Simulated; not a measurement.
# Ti2Se: a trial structure relaxed, part 2 of 2

Aim: relax Ti2Se from this start, marcasite type (Pnnm, No. 58), and see where it ends.

DFT PBE, scalar-relativistic, plane waves, PAW. Earlier steps stand in the parts before.

**3. Rough relaxation on the coarse mesh**

File input.yaml:

```yaml
crystal:
  lattice:
    - [4.7674126694, 0.0, 0.0]
    - [0.0, 5.8185903718, 0.0]
    - [0.0, 0.0, 3.6323552769]
  atoms:
    - { symbol: Ti, position: [0.2004, 0.3787, 0.0] }
    - { symbol: Ti, position: [0.7996, 0.6213, 0.0] }
    - { symbol: Ti, position: [0.7004, 0.1213, 0.5] }
    - { symbol: Ti, position: [0.2996, 0.8787, 0.5] }
    - { symbol: Se, position: [0.0, 0.0, 0.0] }
    - { symbol: Se, position: [0.5, 0.5, 0.5] }
basis:
  ecutwfc: 420
kpoints:
  mp_grid: { grid: [4, 4, 6] }
hamiltonian:
  xc: pbe
scf:
  occupations: { method: gaussian, width: 0.1 }
  lower_state_search: "off"
output:
  forces: true
  stress: true
  eigenvalues: true
relax:
  adjacent_minimum: "off"
  f_tol: 0.04
  max_steps: 70
  cell: { stress_tol: 0.4 }
```

The run is started by

```sh
$ dft run input.yaml --threads 1 --pin off --max-ram 2560MiB --backend cpu --events-out ev --progress --plain --runs-dir out
```

The program printed:

```text
Warning: RAYON_NUM_THREADS=1 ignored (pool sized by the plan → 1); use --threads N
Engine: dft, aarch64-unknown-linux-gnu
Pseudopotentials: kind: paw
Pseudopotential: Ti, paw, valence charge 12, recommended cutoff 420 eV (normal), Ti.paw
Pseudopotential: Se, paw, valence charge 16, recommended cutoff 420 eV (normal), Se.paw
Functional definition: PBE
  parameter kappa = 0.804
  parameter beta = 0.06672455060314922
  exchange = pbe_x(kappa = kappa, mu = beta*pi^2/3)
  correlation = pbe_c(beta = beta)
Crystal: 6 atoms, lattice volume = 100.760 Å³
Basis set: ecut = 420 eV, 1953 PW (Γ), exchange–correlation on 64×80×50 points (8 copies of the dense FFT grid, shifted against one another)
Bands: 48, of which v1, the nominal top of the filled ones, is band 40 counted from 1 (39 counted from 0)
Symmetry: 8 space group operations
Space group: Pnnm (ITA 58), of the structure as read, at distance tolerance 4.7e-5 Å
k-points: 36 of 96
Non-local potential: Ti, projectors of the file, l = 0: 3, l = 1: 2, l = 2: 3, l = 3: 1
Non-local potential: Se, projectors of the file, l = 0: 2, l = 1: 2, l = 2: 3, l = 3: 1
PAW form: soft (Blöchl's): semilocal exchange-correlation on the pseudo side does not see the compensation charge
PAW one-centre angular grid: Ti, 590 points (default); XC on 64 Gauss nodes
PAW one-centre angular grid: Se, 590 points (default); XC on 64 Gauss nodes
Initial density: superposition of atomic densities (neutral atoms: chi_scale 0, normalization atom), corrected by the library's trained network
Initial wavefunctions: pseudopotential atomic-orbital guess
Functional: x = pbe(κ = 0.804, μ = 0.2195149727645171), c = pbe(β = 0.06672455060314922)
SCF iter   1: F=—  HF=-20938.148975 eV  |F-HF|=—  |Δ(HF+E_count)|=         —  Δρ=5.76e-3  dr2=2.29e-2  ethr=1.77e-3  ⟨swp⟩=5.2  Hψ=6365  notcnv=0
preconditioner: auto → Kerker (q_TF=auto, 2.625 Å⁻¹)  [metal: Δε(μ)=0.037 eV  Ē_g=6.206 eV  σ=0.100 eV  W_gap=0.21  n_scr=32 (ndim 8)  ℏωp=19.6 eV  f_vac=0.000  D(μ)=4.65/eV (n_scr^D=42)]
SCF iter   2: F=—  HF=-20938.145881 eV  |F-HF|=—  |Δ(HF+E_count)|=   3.09e-3  Δρ=3.04e-3  dr2=6.25e-3  ethr=2.86e-5  ⟨swp⟩=2.0  Hψ=2201  notcnv=0
SCF iter   3: F=—  HF=-20938.145725 eV  |F-HF|=—  |Δ(HF+E_count)|=   1.55e-4  Δρ=7.78e-4  dr2=5.29e-4  ethr=7.81e-6  ⟨swp⟩=2.0  Hψ=1897  notcnv=0
SCF iter   4: F=—  HF=-20938.145767 eV  |F-HF|=—  |Δ(HF+E_count)|=   4.19e-5  Δρ=2.07e-4  dr2=5.64e-5  ethr=6.61e-7  ⟨swp⟩=2.0  Hψ=2948  notcnv=0
SCF iter   5: F=—  HF=-20938.145574 eV  |F-HF|=—  |Δ(HF+E_count)|=   1.93e-4  Δρ=9.71e-5  dr2=7.78e-6  ethr=7.06e-8  ⟨swp⟩=2.0  Hψ=2933  notcnv=0
SCF iter   6: F=—  HF=-20938.145575 eV  |F-HF|=—  |Δ(HF+E_count)|=   5.08e-7  Δρ=2.71e-5  dr2=6.65e-7  ethr=9.73e-9  ⟨swp⟩=2.2  Hψ=2838  notcnv=0
SCF iter   7: F=-20938.145575 eV  HF=-20938.145575 eV  |F-HF|=5.42e-9  |Δ(HF+E_count)|=   6.25e-8  Δρ=6.61e-6  dr2=3.65e-8  ethr=1.25e-10  ⟨swp⟩=8.8  Hψ=7413  notcnv=0
SCF 1 converged in 7 iterations: F = -20938.145575 eV  dr2 = 3.65e-8
relax step   1: F+E_penalty+E_count = -20938.14557505 eV  Δ(F+E_penalty+E_count) = +0.000e0 eV  max|allowed force component| = 1.195e0 eV/Å  Δτ_max = 0.0000 Å  P = +15.290 GPa  Ω = 100.760 Å³  (7 SCF iters, dr2 threshold 1.00e-7 eV, accepted)
Crystal: 6 atoms, lattice volume = 108.735 Å³
Basis set: ecut = 420 eV, 2121 PW (Γ), exchange–correlation on 64×80×50 points (8 copies of the dense FFT grid, shifted against one another)
Initial density: handed on by an earlier stage of this run
Initial wavefunctions: those handed on with the density
iter 1 solved again at ethr=3.31e-4 eV; its pass at ethr=3.10e-3 eV (dr2=2.65e-1 eV) is discarded
SCF iter   1: F=—  HF=-20939.126098 eV  |F-HF|=—  |Δ(HF+E_count)|=         —  Δρ=1.30e-2  dr2=2.61e-1  ethr=3.31e-4  ⟨swp⟩=1.9  Hψ=8972  notcnv=0
preconditioner: auto → Kerker (q_TF=auto, 2.592 Å⁻¹)  [metal: Δε(μ)=0.021 eV  Ē_g=6.070 eV  σ=0.100 eV  W_gap=0.12  n_scr=34 (ndim 8)  ℏωp=18.8 eV  f_vac=0.000  D(μ)=3.73/eV (n_scr^D=32)]
SCF iter   2: F=—  HF=-20939.074974 eV  |F-HF|=—  |Δ(HF+E_count)|=   5.11e-2  Δρ=5.37e-3  dr2=4.85e-2  ethr=3.26e-4  ⟨swp⟩=2.1  Hψ=2363  notcnv=0
SCF iter   3: F=—  HF=-20939.061556 eV  |F-HF|=—  |Δ(HF+E_count)|=   1.34e-2  Δρ=1.75e-3  dr2=5.12e-3  ethr=6.07e-5  ⟨swp⟩=2.0  Hψ=2307  notcnv=0
SCF iter   4: F=—  HF=-20939.060224 eV  |F-HF|=—  |Δ(HF+E_count)|=   1.33e-3  Δρ=5.44e-4  dr2=5.46e-4  ethr=6.40e-6  ⟨swp⟩=2.0  Hψ=3025  notcnv=0
SCF iter   5: F=—  HF=-20939.059759 eV  |F-HF|=—  |Δ(HF+E_count)|=   4.64e-4  Δρ=2.81e-4  dr2=1.48e-4  ethr=6.82e-7  ⟨swp⟩=2.0  Hψ=2869  notcnv=0
SCF iter   6: F=—  HF=-20939.059733 eV  |F-HF|=—  |Δ(HF+E_count)|=   2.66e-5  Δρ=6.87e-5  dr2=6.99e-6  ethr=1.85e-7  ⟨swp⟩=2.0  Hψ=2299  notcnv=0
SCF iter   7: F=-20939.059731 eV  HF=-20939.059731 eV  |F-HF|=2.42e-7  |Δ(HF+E_count)|=   2.01e-6  Δρ=1.94e-5  dr2=3.85e-7  ethr=7.50e-10  ⟨swp⟩=5.9  Hψ=9531  notcnv=0
SCF 2 converged in 7 iterations: F = -20939.059731 eV  dr2 = 3.85e-7
relax step   2: F+E_penalty+E_count = -20939.05973062 eV  Δ(F+E_penalty+E_count) = -9.142e-1 eV  max|allowed force component| = 7.123e-1 eV/Å  Δτ_max = 0.0468 Å  P = +4.813 GPa  Ω = 108.735 Å³  energy of the carried Pulay correction = -1.055e-3 eV  (7 SCF iters, dr2 threshold 6.00e-7 eV, accepted)
Crystal: 6 atoms, lattice volume = 112.266 Å³
Basis set: ecut = 420 eV, 2211 PW (Γ), exchange–correlation on 64×80×50 points (8 copies of the dense FFT grid, shifted against one another)
iter 1 solved again at ethr=2.99e-4 eV; its pass at ethr=3.10e-3 eV (dr2=2.39e-1 eV) is discarded
SCF iter   1: F=—  HF=-20939.586447 eV  |F-HF|=—  |Δ(HF+E_count)|=         —  Δρ=1.33e-2  dr2=2.38e-1  ethr=2.99e-4  ⟨swp⟩=1.3  Hψ=10960  notcnv=0
preconditioner: auto → Kerker (q_TF=auto, 2.578 Å⁻¹)  [metal: Δε(μ)=0.045 eV  Ē_g=5.936 eV  σ=0.100 eV  W_gap=0.24  n_scr=34 (ndim 8)  ℏωp=18.5 eV  f_vac=0.000  D(μ)=3.06/eV (n_scr^D=20)]
SCF iter   2: F=—  HF=-20939.541202 eV  |F-HF|=—  |Δ(HF+E_count)|=   4.52e-2  Δρ=6.33e-3  dr2=5.80e-2  ethr=2.98e-4  ⟨swp⟩=2.4  Hψ=2410  notcnv=0
SCF iter   3: F=—  HF=-20939.527166 eV  |F-HF|=—  |Δ(HF+E_count)|=   1.40e-2  Δρ=1.69e-3  dr2=4.80e-3  ethr=7.25e-5  ⟨swp⟩=2.3  Hψ=3035  notcnv=0
SCF iter   4: F=—  HF=-20939.525880 eV  |F-HF|=—  |Δ(HF+E_count)|=   1.29e-3  Δρ=4.76e-4  dr2=3.09e-4  ethr=6.01e-6  ⟨swp⟩=2.0  Hψ=3075  notcnv=0
SCF iter   5: F=—  HF=-20939.525316 eV  |F-HF|=—  |Δ(HF+E_count)|=   5.65e-4  Δρ=2.22e-4  dr2=5.96e-5  ethr=3.86e-7  ⟨swp⟩=2.0  Hψ=3038  notcnv=0
SCF iter   6: F=—  HF=-20939.525314 eV  |F-HF|=—  |Δ(HF+E_count)|=   1.94e-6  Δρ=5.89e-5  dr2=5.67e-6  ethr=7.45e-8  ⟨swp⟩=2.2  Hψ=2501  notcnv=0
SCF iter   7: F=-20939.525313 eV  HF=-20939.525314 eV  |F-HF|=1.25e-7  |Δ(HF+E_count)|=   1.24e-7  Δρ=1.41e-5  dr2=3.09e-7  ethr=7.50e-10  ⟨swp⟩=6.7  Hψ=10104  notcnv=0
SCF 3 converged in 7 iterations: F = -20939.525313 eV  dr2 = 3.09e-7
relax step   3: F+E_penalty+E_count = -20939.52531347 eV  Δ(F+E_penalty+E_count) = -4.656e-1 eV  max|allowed force component| = 2.709e-1 eV/Å  Δτ_max = 0.0703 Å  P = +0.457 GPa  Ω = 112.266 Å³  energy of the carried Pulay correction = -1.497e-3 eV  (7 SCF iters, dr2 threshold 6.00e-7 eV, accepted)
[... 12 lines left out ...]
relax step   4: F+E_penalty+E_count = -20939.57017210 eV  Δ(F+E_penalty+E_count) = -4.486e-2 eV  max|allowed force component| = 6.562e-2 eV/Å  Δτ_max = 0.0195 Å  P = +0.060 GPa  Ω = 112.321 Å³  energy of the carried Pulay correction = -1.503e-3 eV  (7 SCF iters, dr2 threshold 6.00e-7 eV, accepted)
[... 10 lines left out ...]
relax step   5: F+E_penalty+E_count = -20939.57406065 eV  Δ(F+E_penalty+E_count) = -3.889e-3 eV  max|allowed force component| = 3.563e-2 eV/Å  Δτ_max = 0.0094 Å  P = -0.013 GPa  Ω = 112.552 Å³  energy of the carried Pulay correction = -1.532e-3 eV  (6 SCF iters, dr2 threshold 4.49e-7 eV, accepted)
[... 11 lines left out ...]
relax step   6: F+E_penalty+E_count = -20939.58647749 eV  Δ(F+E_penalty+E_count) = -1.242e-2 eV  max|allowed force component| = 3.542e-2 eV/Å  Δτ_max = 0.0000 Å  P = +0.250 GPa  Ω = 112.552 Å³  stress off target by 4.62e-1 GPa  SCF on the basis re-selected at this cell (its energy is not comparable with the rows above)  (6 SCF iters)
[... 12 lines left out ...]
relax step   7: F+E_penalty+E_count = -20939.58729432 eV  Δ(F+E_penalty+E_count) = -8.168e-4 eV  max|allowed force component| = 4.965e-3 eV/Å  Δτ_max = 0.0056 Å  P = -0.032 GPa  Ω = 112.897 Å³  energy of the carried Pulay correction = -3.291e-5 eV  (6 SCF iters, dr2 threshold 5.35e-7 eV, accepted)
iter 1 solved again at ethr=2.19e-8 eV; its pass at ethr=3.10e-3 eV (dr2=1.75e-5 eV) is discarded
SCF iter   1: F=—  HF=-20939.587460 eV  |F-HF|=—  |Δ(HF+E_count)|=         —  Δρ=1.47e-4  dr2=5.45e-7  ethr=2.19e-8  ⟨swp⟩=4.2  Hψ=10697  notcnv=0
preconditioner: auto → Kerker (q_TF=auto, 2.576 Å⁻¹)  [metal: Δε(μ)=0.042 eV  Ē_g=5.795 eV  σ=0.100 eV  W_gap=0.23  n_scr=38 (ndim 8)  ℏωp=18.5 eV  f_vac=0.000  D(μ)=2.80/eV (n_scr^D=16)]
SCF iter   2: F=—  HF=-20939.587299 eV  |F-HF|=—  |Δ(HF+E_count)|=   1.60e-4  Δρ=7.45e-5  dr2=1.50e-7  ethr=6.81e-10  ⟨swp⟩=1.4  Hψ=1755  notcnv=0
iter 3 did not close the SCF: its close was put off for the readings that it lacked (scf_convergence_deferred on its scf_iter line)
SCF iter   3: F=-20939.587326 eV  HF=-20939.587326 eV  |F-HF|=5.92e-9  |Δ(HF+E_count)|=   2.67e-5  Δρ=1.96e-6  dr2=3.48e-9  ethr=1.87e-10  ⟨swp⟩=1.0  Hψ=1728  notcnv=0
iter 4 did not close the SCF: its close was put off for the readings that it lacked (scf_convergence_deferred on its scf_iter line)
SCF iter   4: F=-20939.587326 eV  HF=-20939.587326 eV  |F-HF|=1.73e-9  |Δ(HF+E_count)|=   5.10e-9  Δρ=1.11e-6  dr2=1.54e-9  ethr=4.36e-12  ⟨swp⟩=2.1  Hψ=2930  notcnv=0
iter 5 did not close the SCF: its close was put off for the readings that it lacked (scf_convergence_deferred on its scf_iter line)
SCF iter   5: F=-20939.587326 eV  HF=-20939.587326 eV  |F-HF|=1.02e-10  |Δ(HF+E_count)|=   2.07e-9  Δρ=4.18e-7  dr2=1.93e-10  ethr=1.93e-12  ⟨swp⟩=2.0  Hψ=2228  notcnv=0
SCF iter   6: F=-20939.587326 eV  HF=-20939.587326 eV  |F-HF|=3.64e-12  |Δ(HF+E_count)|=  1.46e-11  Δρ=1.41e-7  dr2=1.01e-11  ethr=1.00e-12  ⟨swp⟩=2.2  Hψ=5102  notcnv=0
SCF 8 converged in 6 iterations: F = -20939.587326 eV  dr2 = 1.01e-11
relax step   8: F+E_penalty+E_count = -20939.58732614 eV  Δ(F+E_penalty+E_count) = -3.181e-5 eV  max|allowed force component| = 5.006e-3 eV/Å  Δτ_max = 0.0000 Å  P = -0.033 GPa  Ω = 112.897 Å³  stress off target by 8.12e-2 GPa  SCF on the basis re-selected at this cell (its energy is not comparable with the rows above)  (6 SCF iters)
basis re-selected at this cell: Δ(F+E_penalty+E_count) = -3.181e-5 eV, ΔP = -0.001 GPa vs the last step (what re-selecting the basis moved, of the pressure what is left beyond the Pulay correction that the steps carried, after the strain that the cell walked since its last selection, with what the two solves' SCF thresholds leave and, on support functions, any second-order correction that the steps lacked; it is no measure of the basis error at this ecutwfc). This SCF's stress stands 8.12e-2 GPa from its target on what of the cell is left free (relax.cell.stress_tol is 4.00e-1 GPa) and its largest allowed force component is 5.01e-3 eV/Å (relax.f_tol is 4.00e-2 eV/Å): within both
SCF converged after 6 iterations
Free energy (F): -20939.587326 eV
Harris-Foulkes:  -20939.587326 eV  (|F-HF|=3.64e-12)
Internal energy: -20939.573331 eV  (E = F + TS)
E sigma→0 (E₀):  -20939.580328 eV
Entropy (-TS):   -0.013995 eV (-2.333 meV/atom)
Fermi energy:    12.591861 eV
--- Per-component energies (eV) ---
  E_band       = -1362.722440
  E_kinetic    = 1331.645790
  E_local      = -8313.696975  (includes V_loc(G=0)·N_el)
  E_nonlocal   = -1155.267376
  E_hartree    = 3854.363884
  E_xc         = -600.377471
  E_vxc        = -687.223715  (∫ρ·V_xc dr)
  E_paw        = -8014.454988  (= ΣΔE_a)
  E_vpaw       = -246.907338  (= ΣTr[D̂ρ^β])
  E_aug_tail   = -0.000619  (compensation charges beyond the density's cutoff)
  E_ewald      = -8041.785576
  E_smearing   = -0.013995  (= −TS)
  E_closure    = 0.000000  (closes the sum)
  Σ components = -20939.587326   (vs F -20939.587326, Δ=0.00e0)
--- Forces (eV/Å), atoms counted from 1 ---
  atom   1  Ti    -0.00500552    -0.00078615     0.00000000
  atom   2  Ti     0.00500552     0.00078615     0.00000000
  atom   3  Ti    -0.00500552     0.00078615     0.00000000
  atom   4  Ti     0.00500552    -0.00078615     0.00000000
  atom   5  Se    -0.00000000     0.00000000     0.00000000
  atom   6  Se     0.00000000     0.00000000     0.00000000
  max |Σ_I F_I| component: 6.31e-30 eV/Å
--- Stress (GPa, compression-positive) ---
       -0.081202       0.000000       0.000000
        0.000000      -0.000923       0.000000
        0.000000       0.000000      -0.016353
  P = ⅓ Tr σ = -0.0328 GPa (-0.328 kbar)
--- Band table (eV; the first three rows and the last of 36) ---
  k-point 0: bands = ["-44.5590", "-44.5418", "-44.5274", "-44.5231", "-36.3298", "-36.3298", "-36.3226", "-36.3195", "-36.3082", "-36.3082", "-36.2987", "-36.2986", "-36.2961", "-36.2961", "-21.0197", "-20.9370", "-20.9350", "-20.9035", "-20.8864", "-20.8597", "-20.8596", "-20.8497", "-20.7693", "-20.7057", "-20.5544", "-20.5472", "-2.7595", "-2.0632", "6.3658", "6.4846", "7.5338", "7.9008", "8.5632", "9.5595", "9.9715", "10.7135", "11.6422", "12.4780", "12.4920", "12.8003", "12.8149", "12.8628", "12.9233", "13.0445", "13.1156", "13.6682", "13.7539", "14.1194"]
  k-point 1: bands = ["-44.5563", "-44.5413", "-44.5259", "-44.5221", "-36.3296", "-36.3296", "-36.3224", "-36.3197", "-36.3076", "-36.3076", "-36.2986", "-36.2985", "-36.2963", "-36.2963", "-21.0091", "-20.9344", "-20.9305", "-20.9209", "-20.8928", "-20.8840", "-20.8777", "-20.8714", "-20.7624", "-20.7074", "-20.5531", "-20.5471", "-2.5791", "-1.9695", "6.6072", "6.7278", "7.5766", "7.6913", "7.8989", "8.2790", "10.3337", "11.2520", "11.9313", "12.1755", "12.2095", "12.5732", "12.6725", "12.8750", "12.9094", "13.4008", "13.4743", "13.8483", "13.9758", "14.3062"]
  k-point 2: bands = ["-44.5500", "-44.5414", "-44.5225", "-44.5203", "-36.3293", "-36.3293", "-36.3219", "-36.3203", "-36.3065", "-36.3065", "-36.2984", "-36.2983", "-36.2966", "-36.2966", "-20.9886", "-20.9458", "-20.9409", "-20.9373", "-20.9263", "-20.9102", "-20.9053", "-20.9049", "-20.7460", "-20.7142", "-20.5505", "-20.5472", "-2.1537", "-1.7919", "6.4333", "6.6931", "7.1550", "7.2641", "7.6759", "7.8703", "10.9356", "11.3225", "11.3924", "11.5860", "12.2138", "12.3230", "13.2520", "13.3603", "13.5700", "13.7627", "13.8231", "14.1162", "14.1237", "14.2685"]
  k-point 35: bands = ["-44.5427", "-44.5427", "-44.5215", "-44.5215", "-36.3291", "-36.3291", "-36.3211", "-36.3211", "-36.3059", "-36.3059", "-36.2982", "-36.2982", "-36.2968", "-36.2968", "-21.0004", "-21.0004", "-20.9681", "-20.9681", "-20.8997", "-20.8997", "-20.8971", "-20.8971", "-20.7259", "-20.7259", "-20.5485", "-20.5485", "-1.7977", "-1.7977", "6.0981", "6.0981", "7.4070", "7.4070", "7.5630", "7.5630", "11.2495", "11.2495", "11.7130", "11.7130", "12.5105", "12.5105", "13.1220", "13.1220", "13.5860", "13.5860", "14.2294", "14.2294", "14.4165", "14.4165"]
--- Relaxed structure (6 steps of the walk, 6 accepted, 2 SCFs on fresh bases) ---
  F+E_penalty+E_count = -20939.58732614 eV   max|allowed force component| = 5.006e-3 eV/Å   (the final SCF, on the basis selected at the relaxed cell)
  cell:  # Å, volume = 112.8973 Å³
    - [5.3469114001749904, 0.0, 0.0]
    - [0.0, 6.189310847112091, 0.0]
    - [0.0, 0.0, 3.4114432734744238]
  atoms:
    - { symbol: Ti, position: [0.2085779294353864, 0.3547665913831147, 0.0] }
    - { symbol: Ti, position: [0.7914220705646138, 0.6452334086168853, 0.0] }
    - { symbol: Ti, position: [0.7085779294353862, 0.1452334086168853, 0.5] }
    - { symbol: Ti, position: [0.29142207056461367, 0.8547665913831147, 0.5] }
    - { symbol: Se, position: [6.822582274728642e-20, 2.9813466237187003e-19, 0.0] }
    - { symbol: Se, position: [0.5, 0.5, 0.5] }
```

Run time: 1.9 min. Hardware: 1 thread of Arm Neoverse V1, shared host; peak memory 0.47 GiB.

Relaxation path:

```csv
step,E - E(step 1) (eV/cell),largest force component (eV/Å),pressure (GPa),volume (Å³)
1,0.0000,1.1950,15.29,100.76
2,-0.9142,0.7123,4.81,108.73
3,-1.3797,0.2709,0.46,112.27
4,-1.4246,0.0656,0.06,112.32
5,-1.4285,0.0356,-0.01,112.55
6,-1.4409,0.0354,0.25,112.55
7,-1.4417,0.0050,-0.03,112.90
8,-1.4418,0.0050,-0.03,112.90
```

Step 1 is the start. Steps 6, 8 each repeat the geometry before them on a plane-wave basis chosen anew, so the energy can jump there without any move.

|  | before | after | change |
| --- | --- | --- | --- |
| a (Å) | 4.767 | 5.347 | +12.2 % |
| b (Å) | 5.819 | 6.189 | +6.4 % |
| c (Å) | 3.632 | 3.411 | -6.1 % |
| volume (Å³/atom) | 16.79 | 18.82 | +12.0 % |
| shortest distance (Å) | 2.376 | 2.463 | +3.7 % |
| space group (0.01 Å) | Pnnm | Pnnm | same |

The run keeps the 8 symmetry operations of the start, so it could not have lowered the symmetry.

**4. Full relaxation**

File input.yaml:

```yaml
crystal:
  lattice:
    - [5.3469114002, 0.0, 0.0]
    - [0.0, 6.1893108471, 0.0]
    - [0.0, 0.0, 3.4114432735]
  atoms:
    - { symbol: Ti, position: [0.2085779294, 0.3547665914, 0.0] }
    - { symbol: Ti, position: [0.7914220706, 0.6452334086, 0.0] }
    - { symbol: Ti, position: [0.7085779294, 0.1452334086, 0.5] }
    - { symbol: Ti, position: [0.2914220706, 0.8547665914, 0.5] }
    - { symbol: Se, position: [0.0, 0.0, 0.0] }
    - { symbol: Se, position: [0.5, 0.5, 0.5] }
basis:
  ecutwfc: 420
kpoints:
  mp_grid: { grid: [8, 6, 12] }
hamiltonian:
  xc: pbe
scf:
  occupations: { method: gaussian, width: 0.1 }
output:
  forces: true
  stress: true
  eigenvalues: true
relax:
  adjacent_minimum: "off"
  f_tol: 0.01
  max_steps: 80
  cell: { stress_tol: 0.05 }
```

The run is started by

```sh
$ dft run input.yaml --threads 1 --pin off --max-ram 2560MiB --backend cpu --events-out ev --progress --plain --runs-dir out
```

The program printed, shortened:

```text
Warning: RAYON_NUM_THREADS=1 ignored (pool sized by the plan → 1); use --threads N
[...]
[... 4 set-up lines as earlier in the session ...]
[...]
Crystal: 6 atoms, lattice volume = 112.897 Å³
Basis set: ecut = 420 eV, 2215 PW (Γ), exchange–correlation on 72×90×48 points (8 copies of the dense FFT grid, shifted against one another)
Bands: 48, of which v1, the nominal top of the filled ones, is band 40 counted from 1 (39 counted from 0)
[... 1 set-up line as earlier in the session ...]
Space group: Pnnm (ITA 58), of the structure as read, at distance tolerance 4.8e-5 Å
k-points: 140 of 576
[...]
SCF iter   1: F=—  HF=-20939.599318 eV  |F-HF|=—  |Δ(HF+E_count)|=         —  Δρ=7.48e-3  dr2=6.09e-2  ethr=1.77e-3  ⟨swp⟩=5.1  Hψ=24392  notcnv=0
[...]
--- Stress (GPa, compression-positive) ---
       -0.021935      -0.000000       0.000000
       -0.000000      -0.006273      -0.000000
        0.000000      -0.000000      -0.009344
  P = ⅓ Tr σ = -0.0125 GPa (-0.125 kbar)
--- Band table (eV; the first three rows and the last of 140) ---
[...]
--- Relaxed structure (3 steps of the walk, 3 accepted, 1 SCFs on fresh bases) ---
  F+E_penalty+E_count = -20939.58328686 eV   max|allowed force component| = 1.988e-4 eV/Å   (the final SCF, on the basis selected at the relaxed cell)
  cell:  # Å, volume = 112.8573 Å³
    - [5.35061404021709, 0.0, 0.0]
    - [0.0, 6.191339087033956, 0.0]
    - [0.0, 0.0, 3.4067603440391485]
  atoms:
    - { symbol: Ti, position: [0.20814419949691604, 0.355248795371142, 0.0] }
    - { symbol: Ti, position: [0.7918558005030838, 0.6447512046288579, 0.0] }
    - { symbol: Ti, position: [0.7081441994969161, 0.14475120462885793, 0.5] }
    - { symbol: Ti, position: [0.2918558005030839, 0.855248795371142, 0.5] }
    - { symbol: Se, position: [0.0, 6.482715361899667e-36, 0.0] }
    - { symbol: Se, position: [0.49999999999999994, 0.49999999999999994, 0.5] }
```

Wall time 3.7 min (1 thread of Arm Neoverse V1, shared host); peak memory 0.77 GiB.

Relaxation path:

```csv
step,energy from step 1 (eV/cell),largest force component (eV/Å),pressure (GPa),volume (Å³)
1,0.0000,0.0250,-0.01,112.90
2,-0.0002,0.0037,0.06,112.76
3,-0.0002,0.0002,-0.01,112.86
4,-0.0002,0.0002,-0.01,112.86
```

Step 1 is the start. Step 4 repeats the geometry before it on a plane-wave basis chosen anew for that cell, so its energy need not be comparable with the rows above.

|  | before | after | change |
| --- | --- | --- | --- |
| a (Å) | 5.347 | 5.351 | +0.1 % |
| b (Å) | 6.189 | 6.191 | 0.0 % |
| c (Å) | 3.411 | 3.407 | -0.1 % |
| volume (Å³/atom) | 18.82 | 18.81 | 0.0 % |
| shortest distance (Å) | 2.463 | 2.465 | +0.1 % |
| space group (0.01 Å) | Pnnm | Pnnm | same |

Forces and stress were held to the start's 8 operations: a distortion of lower symmetry was not tested.

**5. Results**

The summary covers parts 1 to 2. Changes of volume or cell count from the first structure of part 1.

Formation energies count from the elements, computed with the same settings in runs not shown here.

| quantity | value |
| --- | --- |
| cell | a = 5.351 Å, b = 6.191 Å, c = 3.407 Å, α = 90.00°, β = 90.00°, γ = 90.00° |
| space group | Pnnm (No. 58) |
| volume | 18.81 Å³/atom |
| gap on the mesh | none (metal) |
| formation energy from the elements | -0.458 eV/atom |

What this shows: The space group stayed Pnnm, and from the first guess the volume went from 16.79 to 18.81 Å³/atom. With -0.46 eV/atom it lies under the elements, which doesn't yet make it stable against other compounds of them.
